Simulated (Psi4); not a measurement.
# GeH4O2 (SMILES [OH][GeH2][OH]): HSE06/cc-pVDZ

What is the energy change on altering one bond length of GeH4O2 at HSE06/cc-pVDZ? 

The calculation is run with Psi4 1.11.

2 further runs of the same task are left out: 2 set aside as unsound or not needed. Runs told in other sessions of the task aren't counted.

### 1 The structure to begin with

The species is GeH4O2 (7 atoms), meant as a singlet with charge 0. SMILES: `[OH][GeH2][OH]`. The shape is that of a PBE0-D4/def2-TZVP optimisation. This is one conformer, not always the lowest.

Bond lengths: O1–Ge2 1.776 Å, Ge2–O3 1.773 Å, O1–H4 0.959 Å, Ge2–H5 1.543 Å, Ge2–H6 1.525 Å, O3–H7 0.959 Å. Angles: O1–Ge2–O3 110.8°, O1–Ge2–H5 108.6°, O1–Ge2–H6 106.6°, O3–Ge2–H5 109.7°, O3–Ge2–H6 104.9°, Ge2–O1–H4 113.3°, Ge2–O3–H7 113.6°, H5–Ge2–H6 116.1°.

### 2 Energy and forces at HSE06/cc-pVDZ

The input, geh4o2.dat:

```
memory 2.2 GB

molecule {
  0 1
  O
  Ge 1 1.775697
  O 2 1.773283 1 110.80889
  H 1 0.959016 2 113.31688 3 -91.49828
  H 2 1.542814 3 109.7308 1 -119.91567
  H 2 1.524904 5 116.11333 1 -120.07556
  H 3 0.959423 2 113.64464 6 -175.24423
  symmetry c1
  no_reorient
  no_com
}

set puream true
set e_convergence 1e-09
set d_convergence 1e-08
set scf_type pk
set dft_radial_points 99
set dft_spherical_points 590

energy_value, wavefunction = gradient("hse06/cc-pVDZ", return_wfn=True)
oeprop(wavefunction, "MAYER_INDICES", "DIPOLE", "LOWDIN_CHARGES", title="HSE06")
```

Run with:

```
psi4 -n 1 geh4o2.dat geh4o2.out
```

geh4o2.out:

```text
[...]
  Running in c1 symmetry.
[...]
  Nuclear repulsion =  219.679536456981822
[...]
  Multiplicity = 1
[...]
  Nalpha       = 26
  Nbeta        = 26
[...]
    Number of basis functions: 75
[...]
   @RKS iter   1: -2228.76266860949545   -3.06550e+00   1.62514e-02 ADIIS/DIIS
[...]
   @RKS iter  12: -2229.44312304094410    8.64020e-12   3.09069e-10 DIIS
[...]
    Orbital Energies [Eh]
    ---------------------
    Doubly Occupied:
       1A   -399.149877     2A    -49.958495     3A    -44.432954
       4A    -44.432835     5A    -44.432533     6A    -19.195437
       7A    -19.194586     8A     -6.315147     9A     -4.467571
      10A     -4.466725    11A     -4.465020    12A     -1.264087
      13A     -1.260670    14A     -1.256077    15A     -1.254583
      16A     -1.254469    17A     -0.998778    18A     -0.979408
      19A     -0.575341    20A     -0.482057    21A     -0.445613
      22A     -0.375149    23A     -0.340993    24A     -0.335455
      25A     -0.298389    26A     -0.293719
[...]
  @RKS Final Energy: -2229.44312304094410
   => Energetics <=
    Nuclear Repulsion Energy =            219.6795364569818219
    One-Electron Energy =               -3541.8497886817481231
    Two-Electron Energy =                1167.0645316452794304
    DFT Exchange-Correlation Energy =     -74.3374024614574722
    Empirical Dispersion Energy =           0.0000000000000000
    VV10 Nonlocal Energy =                  0.0000000000000000
    Total Energy =                      -2229.4431230409441014
[...]
  -Total Gradient:
     Atom            X                  Y                   Z
    ------   -----------------  -----------------  -----------------
       1        0.006561881831    -0.000545913425     0.006933089449
       2       -0.002456728802    -0.005844360544    -0.003518761290
       3        0.006130198132     0.005788468124    -0.004961724682
       4       -0.005337260614     0.000017690465     0.001440952001
       5       -0.000982475839    -0.001375336739    -0.000953773898
       6        0.000994928199    -0.000032228566    -0.000179214312
       7       -0.004872044110     0.001957118718     0.001220246148
[...]
 Multipole Moments:
 ------------------------------------------------------------------------------------
     Multipole            Electronic (a.u.)      Nuclear  (a.u.)        Total (a.u.)
 ------------------------------------------------------------------------------------
 L = 1.  Multiply by 2.5417464519 to convert [e a0] to [Debye]
 Dipole X            :         -0.6054050            1.6083680            1.0029630
 Dipole Y            :          2.3057522           -2.1251327            0.1806195
 Dipole Z            :          1.6655199           -1.6736519           -0.0081320
 Magnitude           :                                                    1.0191292
[...]
```

It took 54 s on 1 thread of AMD EPYC 9R45 (Zen 5), shared host; peak memory 1.3 GiB.

### 3 The distorted shape: a single-point energy at HSE06/cc-pVDZ

The input, input.json:

```json
{
 "schema_name": "qcschema_input",
 "schema_version": 1,
 "molecule": {
  "schema_name": "qcschema_molecule",
  "schema_version": 2,
  "symbols": ["O", "Ge", "O", "H", "H", "H", "H"],
  "geometry": [-2.60106439, -0.78204426, 1.10479436, 0.26149274, 0.71650856, 2.01035112, 2.76330116, -1.50562039, 2.19044202, -3.08951324, -0.79122833, -2.12046168, 0.90381065, 2.76402681, 0.03672116, -0.10889358, 1.63510443, 4.71643893, 3.28902297, -2.14113529, 0.57586002],
  "molecular_charge": 0,
  "molecular_multiplicity": 1,
  "fix_symmetry": "c1",
  "fix_com": true,
  "fix_orientation": true
 },
 "driver": "energy",
 "model": {
  "method": "hse06",
  "basis": "cc-pVDZ"
 },
 "keywords": {
  "reference": "rks",
  "puream": true,
  "e_convergence": 1e-09,
  "d_convergence": 1e-08,
  "scf_type": "pk",
  "dft_radial_points": 99,
  "dft_spherical_points": 590,
  "scf_properties": ["MAYER_INDICES", "LOWDIN_CHARGES", "MULLIKEN_CHARGES"]
 }
}
```

Run with:

```
psi4 --qcschema input.json -n 1 --memory 2200MB
```

stdout:

```text
[...]
  Running in c1 symmetry.
[...]
  Nuclear repulsion =  216.014853781291777
[...]
  Multiplicity = 1
[...]
  Nalpha       = 26
  Nbeta        = 26
[...]
    Number of basis functions: 75
[...]
   @RKS iter   1: -2228.48399270105620   -3.05286e+00   1.67596e-02 DIIS/ADIIS
[...]
   @RKS iter  13: -2229.29917934808827   -4.54747e-12   4.86172e-09 DIIS
[...]
    Orbital Energies [Eh]
    ---------------------
    Doubly Occupied:
       1A   -399.147338     2A    -49.956122     3A    -44.430560
       4A    -44.430405     5A    -44.430177     6A    -19.229344
       7A    -19.193027     8A     -6.312732     9A     -4.465139
      10A     -4.464267    11A     -4.462645    12A     -1.261584
      13A     -1.258227    14A     -1.253685    15A     -1.252179
      16A     -1.252038    17A     -0.988914    18A     -0.926731
      19A     -0.556299    20A     -0.454422    21A     -0.394002
      22A     -0.370035    23A     -0.334829    24A     -0.322899
      25A     -0.291061    26A     -0.287895
[...]
  @RKS Final Energy: -2229.29917934808827
   => Energetics <=
    Nuclear Repulsion Energy =            216.0148537812917766
    One-Electron Energy =               -3534.7328977195361404
    Two-Electron Energy =                1163.6074519162127672
    DFT Exchange-Correlation Energy =     -74.1885873260562505
    Empirical Dispersion Energy =           0.0000000000000000
    VV10 Nonlocal Energy =                  0.0000000000000000
    Total Energy =                      -2229.2991793480878187
[...]
 Multipole Moments:
 ------------------------------------------------------------------------------------
     Multipole            Electronic (a.u.)      Nuclear  (a.u.)        Total (a.u.)
 ------------------------------------------------------------------------------------
 L = 1.  Multiply by 2.5417464519 to convert [e a0] to [Debye]
 Dipole X            :        -10.5345163           10.6600886            0.1255724
 Dipole Y            :         -5.7551969            6.0937243            0.3385274
 Dipole Z            :        -94.9285720           93.9016853           -1.0268867
 Magnitude           :                                                    1.0885152
[...]
  Mulliken Charges: (a.u.)
   Center  Symbol    Alpha    Beta     Spin     Total
       1     O     4.23407  4.23407  0.00000 -0.46814
       2    GE    15.67526 15.67526  0.00000  0.64948
       3     O     4.20326  4.20326  0.00000 -0.40653
       4     H     0.39758  0.39758  0.00000  0.20485
       5     H     0.55027  0.55027  0.00000 -0.10053
       6     H     0.52258  0.52258  0.00000 -0.04516
       7     H     0.41698  0.41698  0.00000  0.16604
   Total alpha = 26.00000, Total beta = 26.00000, Total charge =  0.00000
  Lowdin Charges: (a.u.)
[...]
```

The result, in JSON:

```text
{
 "driver": "energy",
 "model": {
  "method": "hse06",
  "basis": "cc-pVDZ"
 },
 "success": true,
 "return_result": -2229.2991793480883,
 "properties": {
  "calcinfo_nbasis": 75,
  "calcinfo_nmo": 75,
  "calcinfo_nalpha": 26,
  "calcinfo_nbeta": 26,
  "calcinfo_natom": 7,
  "nuclear_repulsion_energy": 216.01485378129178,
  "return_energy": -2229.2991793480883,
  "scf_one_electron_energy": -3534.732897719536,
  "scf_two_electron_energy": 1163.6074519162128,
  "scf_xc_energy": -74.18858732605625,
  "scf_dipole_moment": [0.12557238346945354, 0.33852740842623064, -1.026886656947184],
  "scf_total_energy": -2229.2991793480883,
  "scf_iterations": 13
 }
}
```

Run time: 28 s. Hardware: 1 thread of AMD EPYC 9R45 (Zen 5), shared host; peak memory 1.3 GiB.

### 4 What came out

Level: HSE06/cc-pVDZ.

| quantity | value |
| --- | --- |
| first shape: total energy | -2229.44312 Eh |
| first shape: dipole moment | 2.59 D |
| first shape: HOMO energy | -7.99 eV |
| first shape: LUMO energy | 0.47 eV |
| first shape: HOMO–LUMO gap | 8.47 eV |
| first shape: largest force on an atom | 0.503 eV/Å |
| distorted shape: total energy | -2229.29918 Eh |
| distorted shape: dipole moment | 2.77 D |
| distorted shape: HOMO energy | -7.83 eV |
| distorted shape: LUMO energy | -3.99 eV |
| distorted shape: HOMO–LUMO gap | 3.85 eV |
| energy change with the O1–H4 bond stretched from 0.959 to 1.726 Å | 3.917 eV |

One bond (distorted shape) is far stretched, which a spin-restricted single reference describes badly; a broken-symmetry solution may lie lower. With the O1–H4 bond stretched from 0.959 to 1.726 Å the energy rises by 3.92 eV (378 kJ/mol). The first shape isn't relaxed at this level, so the change isn't measured from a minimum. A restricted reference can't describe the breaking bond well at this length. The largest force (first shape) is 0.50 eV/Å: the shape isn't a stationary point for this species at this level. 
